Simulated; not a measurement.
**InHRh: what a guessed cell relaxes into**

The task: take a trial cell of InHRh to zero force and stress.

Computed with an electronic-structure code (DFT PBE, scalar-relativistic, plane waves, PAW, unless a step's input says otherwise).

**1. The structure to begin with**

It takes space group P4/mmm (No. 123, tetragonal). Conventional cell: a = 3.729 Å, b = 3.729 Å, c = 3.102 Å, α = 90.00°, β = 90.00°, γ = 90.00°. In (site symmetry 4/mmm) is surrounded by 2 H at 1.55 Å. Around H (site symmetry 4/mmm) lie 2 In at 1.55 Å. Rh (site symmetry 4/mmm) is surrounded by 4 In at 2.64 Å.

Structure file:

```
CELL_PARAMETERS angstrom
3.72924 0.00000 0.00000
0.00000 3.72924 0.00000
0.00000 0.00000 3.10238
ATOMIC_POSITIONS crystal
In 0.50000 0.50000 0.00000
H 0.50000 0.50000 0.50000
Rh 0.00000 0.00000 0.00000
```

The cell is invented: random cell by space group and Wyckoff sites (P4/mmm, No. 123). Lengths come from tabulated atomic sizes and are only a guess.

**2. A first look at the guess**

Input file input.yaml:

```yaml
crystal:
  lattice:
    - [3.72923956, 0.0, 0.0]
    - [0.0, 3.72923956, 0.0]
    - [0.0, 0.0, 3.1023802]
  atoms:
    - { symbol: In, position: [0.5, 0.5, 0.0] }
    - { symbol: H, position: [0.5, 0.5, 0.5] }
    - { symbol: Rh, position: [0.0, 0.0, 0.0] }
basis:
  ecutwfc: 420
kpoints:
  mp_grid: { grid: [6, 6, 6] }
hamiltonian:
  xc: pbe
scf:
  occupations: { method: gaussian, width: 0.1 }
  lower_state_search: "off"
output:
  forces: true
  stress: true
  eigenvalues: true
```

The run is started by

```console
$ dft run input.yaml --threads 1 --pin off --max-ram 2560MiB --backend cpu --events-out ev --progress --plain --runs-dir out
```

Standard output, shortened:

```text
Warning: RAYON_NUM_THREADS=1 ignored (pool sized by the plan → 1); use --threads N
[...]
Pseudopotentials: kind: paw
Pseudopotential: In, paw, valence charge 13, recommended cutoff 420 eV (normal), In.paw
Pseudopotential: H, paw, valence charge 1, recommended cutoff 420 eV (normal), H.paw
Pseudopotential: Rh, paw, valence charge 17, recommended cutoff 420 eV (normal), Rh.paw
Functional definition: PBE
[...]
Crystal: 3 atoms, lattice volume = 43.146 Å³
Basis set: ecut = 420 eV, 835 PW (Γ), exchange–correlation on 50×50×48 points (8 copies of the dense FFT grid, shifted against one another)
Bands: 20, of which v1, the nominal top of the filled ones, is band 16 counted from 1 (15 counted from 0)
Symmetry: 16 space group operations
Space group: P4/mmm (ITA 123), of the structure as read, at distance tolerance 3.5e-5 Å
k-points: 40 of 216
[...]
SCF iter   1: F=—  HF=-12013.125988 eV  |F-HF|=—  |Δ(HF+E_count)|=         —  Δρ=1.69e-2  dr2=5.06e-2  ethr=1.77e-3  ⟨swp⟩=5.8  Hψ=3487  notcnv=0
[...]
SCF iter   7: F=-12013.115826 eV  HF=-12013.115826 eV  |F-HF|=3.12e-9  |Δ(HF+E_count)|=   2.78e-8  Δρ=6.66e-6  dr2=2.49e-8  ethr=3.23e-10  ⟨swp⟩=6.0  Hψ=3186  notcnv=0
[...]
SCF converged after 7 iterations
Free energy (F): -12013.115826 eV
[...]
E sigma→0 (E₀):  -12013.108140 eV
Entropy (-TS):   -0.015371 eV (-5.124 meV/atom)
Fermi energy:    12.716622 eV
[...]
--- Forces (eV/Å), atoms counted from 1 ---
  atom   1  In     0.00000000     0.00000000     0.00000000
  atom   2  H      0.00000000     0.00000000     0.00000000
  atom   3  Rh    -0.00000000    -0.00000000     0.00000000
[...]
--- Stress (GPa, compression-positive) ---
        7.417669       0.000000       0.000000
        0.000000       7.417669       0.000000
        0.000000       0.000000      46.423417
  P = ⅓ Tr σ = 20.4196 GPa (204.196 kbar)
--- Band table (eV; the first three rows and the last of 40) ---
  k-point 0: bands = ["-64.3754", "-32.3978", "-32.3978", "-32.1739", "-3.6773", "-1.8249", "-1.7855", "-1.6921", "-1.6921", "2.8666", "10.5619", "10.7704", "11.9341", "12.5881", "12.5881", "14.8521", "15.2061", "15.2061", "19.6507", "22.1947"]
[...]
```

Wall time 2.3 s (1 thread of Arm Neoverse V1, shared host); peak memory 0.32 GiB.

From the probe: pressure 20.4 GPa, largest force 0.00 eV/Å, gap on this mesh none (metal). A cheap, loose relaxation comes first.

**3. Coarse relaxation**

Edit input.yaml of step 2 so:

```diff
@@ -22 +22,6 @@
   eigenvalues: true
+relax:
+  adjacent_minimum: "off"
+  f_tol: 0.04
+  max_steps: 70
+  cell: { stress_tol: 0.4 }
```

The run is started by

```console
$ dft run input.yaml --threads 1 --pin off --max-ram 2560MiB --backend cpu --events-out ev --progress --plain --runs-dir out
```

Standard output:

```text
Warning: RAYON_NUM_THREADS=1 ignored (pool sized by the plan → 1); use --threads N
Engine: dft, aarch64-unknown-linux-gnu
[... 5 set-up lines as earlier in the session ...]
  parameter kappa = 0.804
  parameter beta = 0.06672455060314922
  exchange = pbe_x(kappa = kappa, mu = beta*pi^2/3)
  correlation = pbe_c(beta = beta)
Crystal: 3 atoms, lattice volume = 43.146 Å³
Basis set: ecut = 420 eV, 835 PW (Γ), exchange–correlation on 50×50×48 points (8 copies of the dense FFT grid, shifted against one another)
Bands: 20, of which v1, the nominal top of the filled ones, is band 16 counted from 1 (15 counted from 0)
[... 2 set-up lines as earlier in the session ...]
k-points: 40 of 216
Non-local potential: In, projectors of the file, l = 0: 2, l = 1: 2, l = 2: 2, l = 3: 2
Non-local potential: H, projectors of the file, l = 0: 2, l = 1: 1
Non-local potential: Rh, projectors of the file, l = 0: 3, l = 1: 2, l = 2: 2, l = 3: 1
PAW form: soft (Blöchl's): semilocal exchange-correlation on the pseudo side does not see the compensation charge
PAW one-centre angular grid: In, 590 points (default); XC on 64 Gauss nodes
PAW one-centre angular grid: H, 110 points (default); XC on 64 Gauss nodes
PAW one-centre angular grid: Rh, 590 points (default); XC on 64 Gauss nodes
Initial density: superposition of atomic densities (neutral atoms: chi_scale 0, normalization atom), corrected by the library's trained network
Initial wavefunctions: pseudopotential atomic-orbital guess
Functional: x = pbe(κ = 0.804, μ = 0.2195149727645171), c = pbe(β = 0.06672455060314922)
SCF iter   1: F=—  HF=-12013.125988 eV  |F-HF|=—  |Δ(HF+E_count)|=         —  Δρ=1.69e-2  dr2=5.06e-2  ethr=1.77e-3  ⟨swp⟩=5.8  Hψ=3487  notcnv=0
preconditioner: auto → Kerker (q_TF=auto, 2.582 Å⁻¹)  [metal: Δε(μ)=0.030 eV  Ē_g=12.930 eV  σ=0.100 eV  W_gap=0.16  n_scr=10 (ndim 8)  ℏωp=27.1 eV  f_vac=0.000  D(μ)=2.61/eV (n_scr^D=26)]
SCF iter   2: F=—  HF=-12013.117974 eV  |F-HF|=—  |Δ(HF+E_count)|=   8.01e-3  Δρ=7.28e-3  dr2=1.10e-2  ethr=1.63e-4  ⟨swp⟩=1.3  Hψ=1133  notcnv=0
SCF iter   3: F=—  HF=-12013.115804 eV  |F-HF|=—  |Δ(HF+E_count)|=   2.17e-3  Δρ=1.43e-3  dr2=4.34e-4  ethr=3.55e-5  ⟨swp⟩=1.9  Hψ=978  notcnv=0
SCF iter   4: F=—  HF=-12013.115847 eV  |F-HF|=—  |Δ(HF+E_count)|=   4.35e-5  Δρ=4.86e-4  dr2=6.15e-5  ethr=1.40e-6  ⟨swp⟩=2.6  Hψ=1422  notcnv=0
SCF iter   5: F=—  HF=-12013.115824 eV  |F-HF|=—  |Δ(HF+E_count)|=   2.34e-5  Δρ=1.42e-4  dr2=5.91e-6  ethr=1.98e-7  ⟨swp⟩=2.0  Hψ=1183  notcnv=0
SCF iter   6: F=—  HF=-12013.115826 eV  |F-HF|=—  |Δ(HF+E_count)|=   2.07e-6  Δρ=6.00e-5  dr2=6.57e-7  ethr=1.91e-8  ⟨swp⟩=2.2  Hψ=1133  notcnv=0
SCF iter   7: F=-12013.115826 eV  HF=-12013.115826 eV  |F-HF|=3.12e-9  |Δ(HF+E_count)|=   2.78e-8  Δρ=6.66e-6  dr2=2.49e-8  ethr=3.23e-10  ⟨swp⟩=6.0  Hψ=3186  notcnv=0
SCF 1 converged in 7 iterations: F = -12013.115826 eV  dr2 = 2.49e-8
relax step   1: F+E_penalty+E_count = -12013.11582584 eV  Δ(F+E_penalty+E_count) = +0.000e0 eV  max|allowed force component| = 3.320e-29 eV/Å  Δτ_max = 0.0000 Å  P = +20.420 GPa  Ω = 43.146 Å³  (7 SCF iters, dr2 threshold 1.00e-7 eV, accepted)
Crystal: 3 atoms, lattice volume = 46.129 Å³
Basis set: ecut = 420 eV, 923 PW (Γ), exchange–correlation on 50×50×48 points (8 copies of the dense FFT grid, shifted against one another)
Initial density: handed on by an earlier stage of this run
Initial wavefunctions: those handed on with the density
iter 1 solved again at ethr=1.21e-4 eV; its pass at ethr=3.10e-3 eV (dr2=3.75e-2 eV) is discarded
SCF iter   1: F=—  HF=-12013.633701 eV  |F-HF|=—  |Δ(HF+E_count)|=         —  Δρ=1.01e-2  dr2=3.85e-2  ethr=1.21e-4  ⟨swp⟩=1.1  Hψ=4896  notcnv=0
preconditioner: auto → Kerker (q_TF=auto, 2.553 Å⁻¹)  [metal: Δε(μ)=0.013 eV  Ē_g=12.580 eV  σ=0.100 eV  W_gap=0.07  n_scr=18 (ndim 8)  ℏωp=26.2 eV  f_vac=0.000  D(μ)=3.18/eV (n_scr^D=30)]
SCF iter   2: F=—  HF=-12013.627283 eV  |F-HF|=—  |Δ(HF+E_count)|=   6.42e-3  Δρ=5.51e-3  dr2=1.22e-2  ethr=1.21e-4  ⟨swp⟩=1.0  Hψ=801  notcnv=0
SCF iter   3: F=—  HF=-12013.624228 eV  |F-HF|=—  |Δ(HF+E_count)|=   3.05e-3  Δρ=8.25e-4  dr2=3.51e-4  ethr=3.94e-5  ⟨swp⟩=1.8  Hψ=899  notcnv=0
SCF iter   4: F=—  HF=-12013.624163 eV  |F-HF|=—  |Δ(HF+E_count)|=   6.51e-5  Δρ=2.39e-4  dr2=1.78e-5  ethr=1.13e-6  ⟨swp⟩=2.1  Hψ=1179  notcnv=0
SCF iter   5: F=—  HF=-12013.624114 eV  |F-HF|=—  |Δ(HF+E_count)|=   4.93e-5  Δρ=1.04e-4  dr2=2.00e-6  ethr=5.74e-8  ⟨swp⟩=2.5  Hψ=1186  notcnv=0
SCF iter   6: F=-12013.624114 eV  HF=-12013.624114 eV  |F-HF|=5.77e-8  |Δ(HF+E_count)|=   1.06e-8  Δρ=2.25e-5  dr2=2.33e-7  ethr=9.68e-10  ⟨swp⟩=6.6  Hψ=3611  notcnv=0
SCF 2 converged in 6 iterations: F = -12013.624114 eV  dr2 = 2.33e-7
relax step   2: F+E_penalty+E_count = -12013.62411397 eV  Δ(F+E_penalty+E_count) = -5.083e-1 eV  max|allowed force component| = 2.104e-30 eV/Å  Δτ_max = 0.0000 Å  P = +11.341 GPa  Ω = 46.129 Å³  energy of the carried Pulay correction = -2.764e-3 eV  (6 SCF iters, dr2 threshold 3.00e-7 eV, accepted)
Crystal: 3 atoms, lattice volume = 48.662 Å³
Basis set: ecut = 420 eV, 955 PW (Γ), exchange–correlation on 50×50×48 points (8 copies of the dense FFT grid, shifted against one another)
iter 1 solved again at ethr=9.66e-5 eV; its pass at ethr=3.10e-3 eV (dr2=2.99e-2 eV) is discarded
SCF iter   1: F=—  HF=-12013.920047 eV  |F-HF|=—  |Δ(HF+E_count)|=         —  Δρ=8.53e-3  dr2=3.05e-2  ethr=9.66e-5  ⟨swp⟩=1.2  Hψ=4956  notcnv=0
preconditioner: auto → Kerker (q_TF=auto, 2.531 Å⁻¹)  [metal: Δε(μ)=0.035 eV  Ē_g=12.253 eV  σ=0.100 eV  W_gap=0.19  n_scr=18 (ndim 8)  ℏωp=25.5 eV  f_vac=0.002  D(μ)=3.77/eV (n_scr^D=40)]
SCF iter   2: F=—  HF=-12013.915604 eV  |F-HF|=—  |Δ(HF+E_count)|=   4.44e-3  Δρ=4.90e-3  dr2=1.02e-2  ethr=9.66e-5  ⟨swp⟩=1.0  Hψ=800  notcnv=0
SCF iter   3: F=—  HF=-12013.913320 eV  |F-HF|=—  |Δ(HF+E_count)|=   2.28e-3  Δρ=6.43e-4  dr2=2.29e-4  ethr=3.28e-5  ⟨swp⟩=1.8  Hψ=880  notcnv=0
SCF iter   4: F=—  HF=-12013.913242 eV  |F-HF|=—  |Δ(HF+E_count)|=   7.83e-5  Δρ=2.16e-4  dr2=1.99e-5  ethr=7.38e-7  ⟨swp⟩=2.0  Hψ=1083  notcnv=0
SCF iter   5: F=—  HF=-12013.913245 eV  |F-HF|=—  |Δ(HF+E_count)|=   3.25e-6  Δρ=6.93e-5  dr2=1.91e-6  ethr=6.42e-8  ⟨swp⟩=2.2  Hψ=1017  notcnv=0
SCF iter   6: F=-12013.913245 eV  HF=-12013.913245 eV  |F-HF|=1.12e-8  |Δ(HF+E_count)|=   3.44e-7  Δρ=2.30e-5  dr2=1.77e-7  ethr=9.68e-10  ⟨swp⟩=6.6  Hψ=3654  notcnv=0
SCF 3 converged in 6 iterations: F = -12013.913245 eV  dr2 = 1.77e-7
relax step   3: F+E_penalty+E_count = -12013.91324519 eV  Δ(F+E_penalty+E_count) = -2.891e-1 eV  max|allowed force component| = 1.315e-30 eV/Å  Δτ_max = 0.0000 Å  P = +5.834 GPa  Ω = 48.662 Å³  energy of the carried Pulay correction = -4.951e-3 eV  (6 SCF iters, dr2 threshold 3.00e-7 eV, accepted)
[... 12 lines left out ...]
relax step   4: F+E_penalty+E_count = -12014.05876454 eV  Δ(F+E_penalty+E_count) = -1.455e-1 eV  max|allowed force component| = 3.267e-29 eV/Å  Δτ_max = 0.0000 Å  P = +3.420 GPa  Ω = 50.217 Å³  energy of the carried Pulay correction = -6.195e-3 eV  (7 SCF iters, dr2 threshold 3.00e-7 eV, accepted)
[... 12 lines left out ...]
relax step   5: F+E_penalty+E_count = -12014.09782259 eV  Δ(F+E_penalty+E_count) = -3.906e-2 eV  max|allowed force component| = 1.334e-29 eV/Å  Δτ_max = 0.0000 Å  P = +0.396 GPa  Ω = 52.198 Å³  energy of the carried Pulay correction = -7.767e-3 eV  (7 SCF iters, dr2 threshold 3.00e-7 eV, accepted)
[... 11 lines left out ...]
relax step   6: F+E_penalty+E_count = -12014.09842893 eV  Δ(F+E_penalty+E_count) = -6.063e-4 eV  max|allowed force component| = 1.321e-29 eV/Å  Δτ_max = 0.0000 Å  P = -0.014 GPa  Ω = 52.488 Å³  energy of the carried Pulay correction = -7.989e-3 eV  (6 SCF iters, dr2 threshold 3.00e-7 eV, accepted)
[... 13 lines left out ...]
relax step   7: F+E_penalty+E_count = -12014.13309890 eV  Δ(F+E_penalty+E_count) = -3.467e-2 eV  max|allowed force component| = 4.536e-30 eV/Å  Δτ_max = 0.0000 Å  P = +0.975 GPa  Ω = 52.488 Å³  stress off target by 2.58e0 GPa  SCF on the basis re-selected at this cell (its energy is not comparable with the rows above)  (8 SCF iters)
[... 11 lines left out ...]
relax step   8: F+E_penalty+E_count = -12014.14093866 eV  Δ(F+E_penalty+E_count) = -7.840e-3 eV  max|allowed force component| = 4.404e-30 eV/Å  Δτ_max = 0.0000 Å  P = +0.404 GPa  Ω = 53.172 Å³  energy of the carried Pulay correction = -3.554e-4 eV  (6 SCF iters, dr2 threshold 3.00e-7 eV, accepted)
[... 10 lines left out ...]
relax step   9: F+E_penalty+E_count = -12014.14248211 eV  Δ(F+E_penalty+E_count) = -1.543e-3 eV  max|allowed force component| = 1.262e-29 eV/Å  Δτ_max = 0.0000 Å  P = +0.041 GPa  Ω = 53.649 Å³  energy of the carried Pulay correction = -6.167e-4 eV  (6 SCF iters, dr2 threshold 3.00e-7 eV, accepted)
Basis set: ecut = 420 eV, 1021 PW (Γ), exchange–correlation on 54×54×54 points (8 copies of the dense FFT grid, shifted against one another)
iter 1 solved again at ethr=6.02e-8 eV; its pass at ethr=3.10e-3 eV (dr2=1.86e-5 eV) is discarded
SCF iter   1: F=—  HF=-12014.142817 eV  |F-HF|=—  |Δ(HF+E_count)|=         —  Δρ=1.99e-4  dr2=8.02e-7  ethr=6.02e-8  ⟨swp⟩=3.3  Hψ=5862  notcnv=0
preconditioner: auto → LDOS  [metal: Δε(μ)=0.033 eV  Ē_g=11.718 eV  σ=0.100 eV  W_gap=0.18  n_scr=18 (ndim 8)  ℏωp=24.3 eV  f_vac=0.017  D(μ)=4.28/eV (n_scr^D=56)  β→1.0]
SCF iter   2: F=—  HF=-12014.143139 eV  |F-HF|=—  |Δ(HF+E_count)|=   3.22e-4  Δρ=1.90e-5  dr2=8.79e-8  ethr=2.59e-9  ⟨swp⟩=2.0  Hψ=1423  notcnv=0
SCF iter   3: F=—  HF=-12014.143139 eV  |F-HF|=—  |Δ(HF+E_count)|=   6.76e-9  Δρ=1.34e-5  dr2=6.49e-8  ethr=2.84e-10  ⟨swp⟩=2.1  Hψ=1405  notcnv=0
SCF iter   4: F=—  HF=-12014.143139 eV  |F-HF|=—  |Δ(HF+E_count)|=   6.03e-9  Δρ=4.80e-6  dr2=1.18e-8  ethr=2.09e-10  ⟨swp⟩=1.0  Hψ=800  notcnv=0
SCF iter   5: F=—  HF=-12014.143139 eV  |F-HF|=—  |Δ(HF+E_count)|=  2.67e-10  Δρ=3.66e-6  dr2=3.85e-9  ethr=3.79e-11  ⟨swp⟩=2.9  Hψ=1247  notcnv=0
SCF iter   6: F=-12014.143139 eV  HF=-12014.143139 eV  |F-HF|=2.98e-10  |Δ(HF+E_count)|=  2.04e-10  Δρ=7.69e-7  dr2=4.19e-10  ethr=6.19e-12  ⟨swp⟩=4.1  Hψ=2476  notcnv=0
SCF 10 converged in 6 iterations: F = -12014.143139 eV  dr2 = 4.19e-10
relax step  10: F+E_penalty+E_count = -12014.14313924 eV  Δ(F+E_penalty+E_count) = -6.571e-4 eV  max|allowed force component| = 4.273e-30 eV/Å  Δτ_max = 0.0000 Å  P = +0.031 GPa  Ω = 53.649 Å³  stress off target by 1.15e-1 GPa  SCF on the basis re-selected at this cell (its energy is not comparable with the rows above)  (6 SCF iters)
basis re-selected at this cell: Δ(F+E_penalty+E_count) = -6.571e-4 eV, ΔP = -0.010 GPa vs the last step (what re-selecting the basis moved, of the pressure what is left beyond the Pulay correction that the steps carried, after the strain that the cell walked since its last selection, with what the two solves' SCF thresholds leave and, on support functions, any second-order correction that the steps lacked; it is no measure of the basis error at this ecutwfc). The dense FFT grid was sized anew with the basis: this SCF ran on 27×27×27 points, the steps before it on 27×27×25, so part of this shift can come from that change (see relax.cell in the input reference). This SCF's stress stands 1.15e-1 GPa from its target on what of the cell is left free (relax.cell.stress_tol is 4.00e-1 GPa) and its largest allowed force component is 4.27e-30 eV/Å (relax.f_tol is 4.00e-2 eV/Å): within both
SCF converged after 6 iterations
Free energy (F): -12014.143139 eV
Harris-Foulkes:  -12014.143139 eV  (|F-HF|=2.98e-10)
Internal energy: -12014.121741 eV  (E = F + TS)
E sigma→0 (E₀):  -12014.132440 eV
Entropy (-TS):   -0.021399 eV (-7.133 meV/atom)
Fermi energy:    9.128981 eV
--- Per-component energies (eV) ---
  E_band       = -306.473630
  E_kinetic    = 831.993549
  E_local      = -3805.872962  (includes V_loc(G=0)·N_el)
  E_nonlocal   = 728.634422
  E_hartree    = 1452.246021
  E_xc         = -444.249578
  E_vxc        = -386.764402  (∫ρ·V_xc dr)
  E_paw        = -7744.714497  (= ΣΔE_a)
  E_vpaw       = -578.956920  (= ΣTr[D̂ρ^β])
  E_aug_tail   = -0.000148  (compensation charges beyond the density's cutoff)
  E_ewald      = -3032.158548
  E_smearing   = -0.021399  (= −TS)
  E_closure    = 0.000000  (closes the sum)
  Σ components = -12014.143139   (vs F -12014.143139, Δ=0.00e0)
--- Forces (eV/Å), atoms counted from 1 ---
  atom   1  In    -0.00000000     0.00000000     0.00000000
  atom   2  H     -0.00000000     0.00000000     0.00000000
  atom   3  Rh     0.00000000    -0.00000000     0.00000000
  max |Σ_I F_I| component: 6.11e-30 eV/Å
--- Stress (GPa, compression-positive) ---
       -0.011336       0.000000       0.000000
        0.000000      -0.011336       0.000000
        0.000000       0.000000       0.114955
  P = ⅓ Tr σ = 0.0308 GPa (0.308 kbar)
--- Band table (eV; the first three rows and the last of 40) ---
  k-point 0: bands = ["-67.8480", "-35.8898", "-35.8898", "-35.6406", "-5.1200", "-4.8184", "-4.7721", "-4.6136", "-4.6136", "0.8952", "7.5073", "7.6985", "8.5189", "8.7715", "8.7715", "10.7134", "12.6545", "12.7594", "12.7594", "17.3671"]
  k-point 1: bands = ["-67.8479", "-35.8897", "-35.8897", "-35.6423", "-5.0427", "-4.8176", "-4.7704", "-4.6237", "-4.6237", "1.1568", "7.3602", "7.5331", "8.5253", "8.6855", "8.6855", "9.4302", "13.0576", "13.0576", "13.3478", "18.7560"]
  k-point 2: bands = ["-67.8478", "-35.8895", "-35.8895", "-35.6456", "-4.8858", "-4.8158", "-4.7670", "-4.6437", "-4.6437", "1.9701", "5.5239", "7.5857", "8.5309", "8.5309", "8.5383", "9.2448", "13.4678", "13.7271", "13.7271", "18.9016"]
  k-point 39: bands = ["-67.8472", "-35.8972", "-35.8972", "-35.6461", "-4.8387", "-4.7330", "-4.7026", "-4.7026", "-4.5295", "4.7459", "4.8880", "7.9051", "7.9051", "8.7835", "9.0798", "9.6890", "9.6890", "12.1875", "13.7204", "13.8564"]
--- Relaxed structure (8 steps of the walk, 8 accepted, 2 SCFs on fresh bases) ---
  F+E_penalty+E_count = -12014.14313924 eV   max|allowed force component| = 4.273e-30 eV/Å   (the final SCF, on the basis selected at the relaxed cell)
  cell:  # Å, volume = 53.6494 Å³
    - [3.7674883598002444, -1.1678716882116299e-34, 0.0]
    - [-1.1678716882116299e-34, 3.7674883598002444, 0.0]
    - [0.0, 0.0, 3.779733902920221]
  atoms:
    - { symbol: In, position: [0.5, 0.5, 0.0] }
    - { symbol: H, position: [0.5, 0.5, 0.49999999999999994] }
    - { symbol: Rh, position: [4.79527177191304e-34, -5.259387271682848e-35, 0.0] }
```

Wall time 27 s (1 thread of Arm Neoverse V1, shared host); peak memory 0.35 GiB.

The steps of the relaxation:

```csv
step,energy from step 1 (eV/cell),largest force component (eV/Å),pressure (GPa),volume (Å³)
1,0.0000,0.0000,20.42,43.15
2,-0.5083,0.0000,11.34,46.13
3,-0.7974,0.0000,5.83,48.66
4,-0.9429,0.0000,3.42,50.22
5,-0.9820,0.0000,0.40,52.20
6,-0.9826,0.0000,-0.01,52.49
7,-1.0173,0.0000,0.98,52.49
8,-1.0251,0.0000,0.40,53.17
9,-1.0267,0.0000,0.04,53.65
10,-1.0273,0.0000,0.03,53.65
```

Step 1 is the start. Steps 7, 10 each repeat the geometry before them on a plane-wave basis chosen anew, so the energy can jump there without any move.

|  | before | after | change |
| --- | --- | --- | --- |
| a (Å) | 3.729 | 3.767 | +1.0 % |
| b (Å) | 3.729 | 3.767 | +1.0 % |
| c (Å) | 3.102 | 3.780 | +21.8 % |
| volume (Å³/atom) | 14.38 | 17.88 | +24.3 % |
| shortest distance (Å) | 1.551 | 1.890 | +21.8 % |
| space group (0.01 Å) | P4/mmm | P4/mmm | same |

Forces and stress were held to the start's 16 operations: a distortion of lower symmetry was not tested.

[end of part 1 of 2]
